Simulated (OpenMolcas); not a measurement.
# H3ISi (silane, iodo-) at MP2/ANO-R2 (DKH3)

What is the energy change on altering one bond length of H3ISi (silane, iodo-) at MP2/ANO-R2 (DKH3)? 

Program for the calculation: OpenMolcas 26.06.

## (1) The system as given

The species is H3ISi (5 atoms), typed as a singlet with charge 0. As SMILES, `[SiH3]I`. The coordinates come from a PBE0-D4/def2-TZVP relaxation.

Bond lengths: Si1–I2 2.439 Å, Si1–H3 1.481 Å, Si1–H4 1.481 Å, Si1–H5 1.481 Å. Angles: I2–Si1–H3 108.5°, I2–Si1–H4 108.5°, I2–Si1–H5 108.4°, H3–Si1–H4 110.5°, H3–Si1–H5 110.5°, H4–Si1–H5 110.5°.

## (2) A single-point energy at MP2/ANO-R2 (DKH3)

Contents of calc.inp:

```
&GATEWAY
  COORD
  5
  bohr
  Si    -0.31293865     0.13095802    -0.14607583
  I      3.60503053    -1.74478413     1.39423993
  H     -2.16260258     0.16818563     1.95378784
  H     -1.26857315    -1.42806603    -2.26464779
  H      0.23338118     2.73443370    -1.01534985
  BASIS=ANO-R2
  GROUP=NoSym

&SEWARD
  RELATIVISTIC=R03O02
  EXPERT

&SCF
  PRORBITALS=1 2

&MBPT2
  FROZEN=23
```

Started as:

```bash
export MOLCAS_MEM=1860
pymolcas calc.inp > calc.log
```

What it wrote:

```text
--- Start Module: gateway ---

                                              &GATEWAY

                       available to each process: 1.9 GB of memory, 1 thread

++    Symmetry information:
      ---------------------

                    Character Table for C1

                             E
                    a        1  x, y, xy, Rz, z, xz, Ry, yz, Rx, I
--

++    Basis set information:
      ----------------------

      Basis set label: SI.ANO-R...5S4P3D1F.

      Electronic valence basis set:
      ------------------
      Associated Effective Charge  14.000000 au
      Associated Actual Charge     14.000000 au
      Nuclear Model: Finite nucleus - Gaussian distribution
        Gaussian exponent, Xi/bohr**(-2):  4.34677E+08

[... 146 lines left out ...]
      Nuclear repulsion energy =  202.71031623
[... 41 lines left out ...]
                                   SCF        iterations: Energy and convergence statistics
[... 22 lines left out ...]
 *                                             SCF/KS-DFT Program, Final results                                             *
[... 161 lines left out ...]
      Dipole Moment (debye):
[... 34 lines left out ...]
      Nuclear repulsion energy =  202.71031623
[... 35 lines left out ...]
 Conventional algorithm used...

       SCF energy                           =    -7403.8004950115 a.u.
       Second-order correlation energy      =       -0.7546846004 a.u.

       Total energy                         =    -7404.5551796119 a.u.
       Reference weight ( Cref**2 )         =        0.84558

::    Total MBPT2 energy                            -7404.5551796119

       Zeroth-order energy (E0)             =    -4448.8073380384 a.u.

       Shanks-type energy S1(E)             =    -7404.5553724023 a.u.

       Data processing and timing information:

       Section                                              time(sec)
                                                          CPU  Elapsed

      Input data processing                              0.02      0.02
      Transformation of integrals                        1.30      1.47
      MBPT2 calculations (BJAI)                          0.00      0.00
      Total MBPT2 calculations                           1.32      1.49

--- Stop Module: mbpt2 /rc=_RC_ALL_IS_WELL_ ---
--- Module mbpt2 spent 1 second ---

.##################.
.# Happy landing! #.
.##################.

    Timing: Wall=53.73 User=46.48 System=7.19
```

It took 54 s on 1 thread of Intel Xeon 6975P-C (Granite Rapids), shared host; peak memory 0.96 GiB.

## (3) The distorted shape, same level

Contents of calc.input:

```
&gateway
coord
5
bohr
Si     0.64269208     1.68997451     1.97248668
I      4.56066125    -0.18576764     3.51280244
H     -1.20697186     1.72720212     4.07235035
H     -1.26857315    -1.42806603    -2.26464779
H      1.18901190     4.29345020     1.10321266
basis = ANO-R2
group = NoSym
&seward
relativistic = R03O02
expert
&scf
prorbitals = 1 2
&mbpt2
frozen = 23
```

Started as:

```bash
export MOLCAS_MEM=1860
pymolcas calc.input > calc.log
```

What it wrote:

```text
--- Start Module: gateway ---

                                              &GATEWAY

                       available to each process: 1.9 GB of memory, 1 thread

++    Symmetry information:
      ---------------------

                    Character Table for C1

                             E
                    a        1  x, y, xy, Rz, z, xz, Ry, yz, Rx, I
--

++    Basis set information:
      ----------------------

      Basis set label: SI.ANO-R...5S4P3D1F.

      Electronic valence basis set:
      ------------------
      Associated Effective Charge  14.000000 au
      Associated Actual Charge     14.000000 au
      Nuclear Model: Finite nucleus - Gaussian distribution
        Gaussian exponent, Xi/bohr**(-2):  4.34677E+08

[... 144 lines left out ...]
      Nuclear repulsion energy =  197.75654598
[... 41 lines left out ...]
                                   SCF        iterations: Energy and convergence statistics
[... 24 lines left out ...]
 *                                             SCF/KS-DFT Program, Final results                                             *
[... 166 lines left out ...]
      Dipole Moment (debye):
[... 34 lines left out ...]
      Nuclear repulsion energy =  197.75654598
[... 35 lines left out ...]
 Conventional algorithm used...

       SCF energy                           =    -7403.6288161775 a.u.
       Second-order correlation energy      =       -0.7722304614 a.u.

       Total energy                         =    -7404.4010466389 a.u.
       Reference weight ( Cref**2 )         =        0.81632

::    Total MBPT2 energy                            -7404.4010466389

       Zeroth-order energy (E0)             =    -4455.5118315579 a.u.

       Shanks-type energy S1(E)             =    -7404.4012489701 a.u.

       Data processing and timing information:

       Section                                              time(sec)
                                                          CPU  Elapsed

      Input data processing                              0.01      0.01
      Transformation of integrals                        1.31      1.47
      MBPT2 calculations (BJAI)                          0.00      0.00
      Total MBPT2 calculations                           1.32      1.48

--- Stop Module: mbpt2 /rc=_RC_ALL_IS_WELL_ ---
--- Module mbpt2 spent 1 second ---

.##################.
.# Happy landing! #.
.##################.

    Timing: Wall=54.15 User=46.71 System=7.42
```

Wall time 55 s (1 thread of Intel Xeon 6975P-C (Granite Rapids), shared host); peak memory 0.96 GiB.

## (4) Results

At MP2/ANO-R2 (DKH3), 23 core orbitals frozen:

```
                                                          quantity           value
                                         first shape: total energy  -7404.55518 Eh
                   first shape: dipole moment (mean-field density)          1.46 D
                  first shape: HOMO energy (Hartree–Fock orbitals)       -10.21 eV
                  first shape: LUMO energy (Hartree–Fock orbitals)         1.95 eV
                first shape: HOMO–LUMO gap (Hartree–Fock orbitals)        12.17 eV
         first shape: correlation energy (23 core orbitals frozen)      -754.7 mEh
                                     distorted shape: total energy  -7404.40105 Eh
               distorted shape: dipole moment (mean-field density)          2.95 D
              distorted shape: HOMO energy (Hartree–Fock orbitals)        -8.62 eV
              distorted shape: LUMO energy (Hartree–Fock orbitals)        -0.83 eV
            distorted shape: HOMO–LUMO gap (Hartree–Fock orbitals)         7.80 eV
     distorted shape: correlation energy (23 core orbitals frozen)      -772.2 mEh
energy change with the Si1–H4 bond stretched from 1.481 to 2.962 Å        4.194 eV
```

One bond (distorted shape) is far stretched, which a spin-restricted single reference describes badly; perturbation theory on it can break down and give far too much correlation. With the Si1–H4 bond stretched from 1.481 to 2.962 Å the energy rises by 4.19 eV (97 kcal/mol). The first shape isn't relaxed at this level, so the change isn't measured from a minimum. A restricted reference can't describe the breaking bond well at this length.
